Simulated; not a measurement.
**Al(CH3)3 alone in a box**

Aim: the energy and shape of free Al(CH3)3, as the reference for adsorption energies. It sits in a large box of unequal sides, at the Γ point alone, without symmetry.

Method: DFT r2SCAN, scalar-relativistic, plane waves, PAW.

## 1. Starting point

Bond lengths: Al1–C2 2.015 Å, C2–H3 1.082 Å, C2–H4 1.006 Å, C2–H5 1.078 Å, Al1–C6 1.985 Å, C6–H7 1.126 Å, C6–H8 1.052 Å, C6–H9 1.080 Å, Al1–C10 2.008 Å, C10–H11 1.102 Å, C10–H12 1.091 Å, C10–H13 1.072 Å. Angles (14 of 21 angles, heavy atoms first): C2–Al1–C6 117.3°, C2–Al1–C10 115.7°, C6–Al1–C10 116.1°, Al1–C2–H3 108.6°, Al1–C2–H4 109.2°, Al1–C2–H5 106.9°, Al1–C6–H7 106.6°, Al1–C6–H8 110.9°, Al1–C6–H9 109.1°, Al1–C10–H11 103.8°, Al1–C10–H12 107.4°, Al1–C10–H13 108.9°, H3–C2–H4 109.2°, H3–C2–H5 108.7°.

Coordinates:

```xyz
13

Al    7.4945    7.7540    7.6041
C     9.4757    7.7192    7.9720
H     9.6285    7.7201    9.0434
H     9.8698    6.8801    7.5819
H     9.8858    8.6289    7.5641
C     6.5208    9.4349    8.0124
H     6.0136    9.7520    7.0582
H     5.7941    9.2771    8.7568
H     7.2344   10.1976    8.2889
C     6.5090    6.0465    7.9858
H     5.9932    5.8224    7.0376
H     7.2477    5.3056    8.2932
H     5.8329    6.2117    8.8016
```

## 2. Relaxation

input.yaml reads:

```yaml
crystal:
  lattice:
    - [15.0, 0.0, 0.0]
    - [0.0, 15.5, 0.0]
    - [0.0, 0.0, 16.0]
  atoms:
    - { symbol: Al, position: [0.4996312404, 0.5002564101, 0.475253128] }
    - { symbol: C, position: [0.6317120302, 0.498014902, 0.4982516208] }
    - { symbol: H, position: [0.6418999766, 0.4980684609, 0.5652151085] }
    - { symbol: H, position: [0.6579858815, 0.4438795404, 0.4738678144] }
    - { symbol: H, position: [0.6590501033, 0.5567012818, 0.4727566191] }
    - { symbol: C, position: [0.4347229955, 0.6087011672, 0.5007725566] }
    - { symbol: H, position: [0.4009044272, 0.6291589213, 0.4411396005] }
    - { symbol: H, position: [0.3862725735, 0.5985218643, 0.5472979612] }
    - { symbol: H, position: [0.4822955869, 0.6579108769, 0.5180546602] }
    - { symbol: C, position: [0.4339343921, 0.3900983445, 0.499111936] }
    - { symbol: H, position: [0.3995498951, 0.3756418767, 0.4398524299] }
    - { symbol: H, position: [0.483180661, 0.3422943087, 0.518324751] }
    - { symbol: H, position: [0.3888602367, 0.4007520452, 0.5501018136] }
  symmetry: { detect: false }
basis:
  ecutwfc: 500
kpoints:
  mp_grid: { grid: [1, 1, 1] }
hamiltonian:
  xc: r2scan
scf:
  occupations: { method: gaussian, width: 0.005 }
output:
  forces: true
  eigenvalues: true
relax:
  adjacent_minimum: "off"
  f_tol: 0.01
  max_steps: 80
```

Run with:

```console
$ dft run input.yaml --threads 8 --pin off --max-ram 22528MiB --backend cpu --events-out ev --progress --plain --runs-dir out
```

Standard output (excerpt; [...] marks lines left out):

```text
Warning: RAYON_NUM_THREADS=8 ignored (pool sized by the plan → 8); use --threads N
[...]
Pseudopotentials: kind: paw
Pseudopotential: Al, paw, valence charge 3, recommended cutoff 500 eV (meta_gga), Al.paw
Pseudopotential: C, paw, valence charge 4, recommended cutoff 500 eV (meta_gga), C.paw
Pseudopotential: H, paw, valence charge 1, recommended cutoff 500 eV (meta_gga), H.paw
Functional definition: r2SCAN
[...]
Crystal: 13 atoms, lattice volume = 3720.000 Å³
Basis set: ecut = 500 eV, 94389 PW (Γ), exchange–correlation on 480×480×480 points (64 copies of the dense FFT grid, shifted against one another)
Bands: 25, of which v1, the nominal top of the filled ones, is band 12 counted from 1 (11 counted from 0)
Symmetry: 1 space group operations
k-points: 1
[...]
SCF iter   1: F=—  HF=-1440.121651 eV  |F-HF|=—  |Δ(HF+E_count)|=         —  Δρ=1.26e-3  dr2=1.47e-1  dr2_τ=8.21e-1  ethr=1.77e-3  ⟨swp⟩=12.0  Hψ=237  notcnv=0  defer=1
[...]
relax step   1: F+E_penalty+E_count = -1439.89337215 eV  Δ(F+E_penalty+E_count) = +0.000e0 eV  max|allowed force component| = 2.746e0 eV/Å  Δτ_max = 0.0000 Å  (6 SCF iters, dr2 threshold 2.50e-6 eV, accepted)
[...]
relax step   6: F+E_penalty+E_count = -1440.55829982 eV  Δ(F+E_penalty+E_count) = -4.673e-9 eV  max|allowed force component| = 5.057e-3 eV/Å  Δτ_max = 0.0000 Å  (2 SCF iters, accepted)
[...]
  atom   3  H     -0.00014528    -0.00010174    -0.00099489
  atom   4  H      0.00213373     0.00014910    -0.00050984
  atom   5  H      0.00239806     0.00096495    -0.00133858
  atom   6  C     -0.00242814     0.00065765     0.00174656
  atom   7  H      0.00086131     0.00103599     0.00157732
  atom   8  H      0.00098331    -0.00010096    -0.00271621
[...]
--- Band table (eV) ---
[... band rows left out ...]
--- Relaxed structure (7 steps of the walk, 7 accepted, 0 SCFs on fresh bases) ---
  F+E_penalty+E_count = -1440.55839389 eV   max|allowed force component| = 2.956e-3 eV/Å
  atoms:
    - { symbol: Al, position: [0.501115437720113, 0.5000857447660709, 0.5005270282287556] }
    - { symbol: C, position: [0.6313806981265491, 0.49976188376027225, 0.4990978565678836] }
    - { symbol: H, position: [0.6570937077132508, 0.49670815509489075, 0.5631593381549398] }
    - { symbol: H, position: [0.659141372614988, 0.44391276181444017, 0.46659709434973295] }
    - { symbol: H, position: [0.6598402994855569, 0.5578692687747514, 0.4712204968171726] }
    - { symbol: C, position: [0.4351404822616598, 0.6088409175558908, 0.5003858808351648] }
    - { symbol: H, position: [0.4065106563477743, 0.6207980053892485, 0.43844977113181677] }
    - { symbol: H, position: [0.37874482952318655, 0.60796059266115, 0.5436541672863666] }
    - { symbol: H, position: [0.47620450702399036, 0.6648618554477963, 0.5154878514541973] }
    - { symbol: C, position: [0.43484883559325377, 0.39149484459852624, 0.5010137999115336] }
    - { symbol: H, position: [0.40271635386303023, 0.381037441587278, 0.4403594934590279] }
    - { symbol: H, position: [0.47636136435150095, 0.33500644258912265, 0.513074996737153] }
    - { symbol: H, position: [0.38090145537514636, 0.39166208596056185, 0.5469722248662556] }
```

Wall time 3 min (8 threads of an x86-64 CPU, shared host); peak memory 8.7 GiB.

```csv
step,energy from step 1 (eV),largest force component (eV/Å)
1,0.0000,2.7462
2,-0.5430,1.3332
3,-0.6473,0.3402
4,-0.6642,0.0427
5,-0.6649,0.0051
6,-0.6649,0.0051
7,-0.6650,0.0030
```

After: Bond lengths: Al1–C2 1.954 Å, C2–H3 1.096 Å, C2–H4 1.092 Å, C2–H5 1.092 Å, Al1–C6 1.955 Å, C6–H7 1.096 Å, C6–H8 1.093 Å, C6–H9 1.092 Å, Al1–C10 1.955 Å, C10–H11 1.096 Å, C10–H12 1.092 Å, C10–H13 1.093 Å. Angles (14 of 21 angles, heavy atoms first): C2–Al1–C6 120.6°, C2–Al1–C10 120.4°, C6–Al1–C10 119.0°, Al1–C2–H3 109.9°, Al1–C2–H4 112.9°, Al1–C2–H5 113.2°, Al1–C6–H7 110.2°, Al1–C6–H8 112.4°, Al1–C6–H9 113.6°, Al1–C10–H11 110.3°, Al1–C10–H12 113.7°, Al1–C10–H13 112.1°, H3–C2–H4 106.1°, H3–C2–H5 106.3°.

## 3. Results

```
                                         quantity          value
                                           energy  -1440.5584 eV
                                    shortest bond        1.092 Å
gap between highest filled and lowest empty level        5.76 eV
```

In words: The run has no spin polarisation, as suits a closed shell.
